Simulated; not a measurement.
# CH5AlBBr: rigid scan of one bond length in Python

A script is to give a rigid scan of one bond length; the system is CH5AlBBr.

Computed with an electronic-structure code through its Python package. Level of theory: Hartree-Fock/def2-SVP.

### 1 Starting point

Bond lengths: C1–B2 1.534 Å, B2–Al3 2.071 Å, Al3–Br4 2.276 Å, C1–H5 1.147 Å, C1–H6 1.097 Å, C1–H7 1.109 Å, B2–H8 1.216 Å, Al3–H9 1.644 Å. Angles: C1–B2–Al3 120.8°, C1–B2–H8 117.7°, Al3–B2–H8 121.4°, B2–C1–H5 110.9°, B2–C1–H6 114.9°, B2–C1–H7 111.4°, H5–C1–H6 105.6°, H5–C1–H7 104.7°, H6–C1–H7 108.6°, B2–Al3–Br4 120.4°, B2–Al3–H9 119.1°, Br4–Al3–H9 120.4°.

No structure file is read: the coordinates are typed or built in the script.

### 2 Script

File scan_ch5albbr.py:

```python
"""Potential curve of CH5AlBBr along one bond."""

import dft as az
import matplotlib.pyplot as plt
import numpy as np

BASIS = "def2-SVP"
XC = "hf"

geometry = (
    az.Crystal.molecule()
    .atom("C", (0.1989, 0.6121, -1.222))
    .atom("B", (0.751, -0.2459, -0.0765))
    .atom("Al", (-0.4448, -0.7653, 1.5331))
    .atom("Br", (-2.5859, -0.0063, 1.6686))
    .atom("H", (-0.1727, 1.6247, -0.833))
    .atom("H", (0.922, 0.8463, -2.0131))
    .atom("H", (-0.6936, 0.1438, -1.6849))
    .atom("H", (1.9122, -0.5999, -0.1433))
    .atom("H", (0.2015, -1.6559, 2.7541))
)

symbols = [site.symbol for site in geometry.cartesian_sites]
start = np.array([site.position_ang for site in geometry.cartesian_sites])
axis = (start[6] - start[0]) / np.linalg.norm(start[6] - start[0])
moving = [6]
lengths, energies = [0.976, 1.02, 1.065, 1.109, 1.153, 1.198, 1.242, 1.309], []
for length in lengths:
    xyz = start.copy()
    xyz[moving] += (length - np.linalg.norm(start[6] - start[0])) * axis
    point = az.Crystal.molecule()
    for symbol, place in zip(symbols, xyz):
        point = point.atom(symbol, place.tolist())
    model = point.calculation().basis(gaussian=BASIS).functional(XC)
    data = model.run(threads=1).report
    energies.append(data["free_energy_ev"])
    print(f"r = {length:6.3f} A  E = {energies[-1]:.5f} eV  <S^2> = {abs(data['mean_field']['state']['spin_squared']):.3f}")

# quartic fit about the minimum
fit = np.polynomial.Polynomial.fit(lengths, np.array(energies) - min(energies), 4).convert()
roots = [r.real for r in fit.deriv().roots() if abs(r.imag) < 1e-9 and fit.deriv(2)(r.real) > 0]
r_e = min(roots, key=lambda r: abs(r - lengths[int(np.argmin(energies))]))
print(f"minimum of the fit at {r_e:.4f} A, force constant {fit.deriv(2)(r_e):.2f} eV/A^2")
plt.figure(figsize=(4.5, 3))
plt.plot(lengths, np.array(energies) - min(energies), "o-")
plt.xlabel("bond length (A)")
plt.ylabel("E - E(min) (eV)")
plt.tight_layout()
plt.savefig("scan.png", dpi=100)
```

### 3 What the engine is handed

The engine receives this input (first run):

```yaml
crystal:
  periodic: [false, false, false]
  atoms:
    - { symbol: C, position_ang: [0.1989, 0.6121, -1.222] }
    - { symbol: B, position_ang: [0.751, -0.2459, -0.0765] }
    - { symbol: Al, position_ang: [-0.4448, -0.7653, 1.5331] }
    - { symbol: Br, position_ang: [-2.5859, -0.0063, 1.6686] }
    - { symbol: H, position_ang: [-0.1727, 1.6247, -0.833] }
    - { symbol: H, position_ang: [0.922, 0.8463, -2.0131] }
    - { symbol: H, position_ang: [-0.5864824722201671, 0.20000519692918287, -1.6293429091212497] }
    - { symbol: H, position_ang: [1.9122, -0.5999, -0.1433] }
    - { symbol: H, position_ang: [0.2015, -1.6559, 2.7541] }
basis:
  gaussian:
    orbitals: def2-SVP
hamiltonian:
  xc: hf
```

### 4 The run

Command:

```sh
python scan_ch5albbr.py
```

The log of the run:

```text
r =  0.976 A  E = -78351.93118 eV  <S^2> = 0.000
r =  1.020 A  E = -78352.13407 eV  <S^2> = 0.000
r =  1.065 A  E = -78352.23377 eV  <S^2> = 0.000
r =  1.109 A  E = -78352.24884 eV  <S^2> = 0.000
r =  1.153 A  E = -78352.20049 eV  <S^2> = 0.000
r =  1.198 A  E = -78352.10036 eV  <S^2> = 0.000
r =  1.242 A  E = -78351.96448 eV  <S^2> = 0.000
r =  1.309 A  E = -78351.70545 eV  <S^2> = 0.000
minimum of the fit at 1.0960 A, force constant 35.37 eV/A^2
```

Wall time 12 s (1 thread of Arm Neoverse V2, shared host); peak memory 0.29 GiB.

### 5 Inputs of later runs

The engine's inputs for some of the other runs:

Run 2, against run 1:

```diff
@@ -10 +10 @@
-    - { symbol: H, position_ang: [-0.5864824722201671, 0.20000519692918287, -1.6293429091212497] }
+    - { symbol: H, position_ang: [-0.6218890590825518, 0.1814271525284493, -1.6477067287947489] }
```

Run 5, against run 1:

```diff
@@ -10 +10 @@
-    - { symbol: H, position_ang: [-0.5864824722201671, 0.20000519692918287, -1.6293429091212497] }
+    - { symbol: H, position_ang: [-0.7289135148256689, 0.12527079104441377, -1.7032155473532797] }
```

Run 7, against run 1:

```diff
@@ -10 +10 @@
-    - { symbol: H, position_ang: [-0.5864824722201671, 0.20000519692918287, -1.6293429091212497] }
+    - { symbol: H, position_ang: [-0.8005313837064013, 0.08769247396111181, -1.7403605462383118] }
```

### 6 Run by run

From the records of these 8 runs:

```tsv
run	distance (Å)	energy from run 4 (eV)	SCF cycles	CPU time (s)
1	0.98	0.3177	12	1.2
2	1.02	0.1148	12	1.3
3	1.06	0.0151	12	1.4
4	1.11	0.0000	12	1.3
5	1.15	0.0483	12	1.4
6	1.20	0.1485	12	1.3
7	1.24	0.2844	12	1.3
8	1.31	0.5434	12	1.2
```

### 7 Results

| quantity | value |
| --- | --- |
| bond length at the fit's minimum | 1.0960 Å |
| runs compared | 8 |
| range of energy | 0.543 eV |
| lowest point, distance (Å) | 1.11 |

What this shows: The lowest point, at 1.11, lies inside the range. The ends stand 0.318 and 0.543 eV above it. The distance scanned is the script's pair 0, 6. Reading the output:
- The rest of the molecule is held rigid at a force-field or estimated start geometry, and the basis set is modest; single-reference methods fail as a bond breaks.
- The orbitals are restricted, so S² is zero by construction.
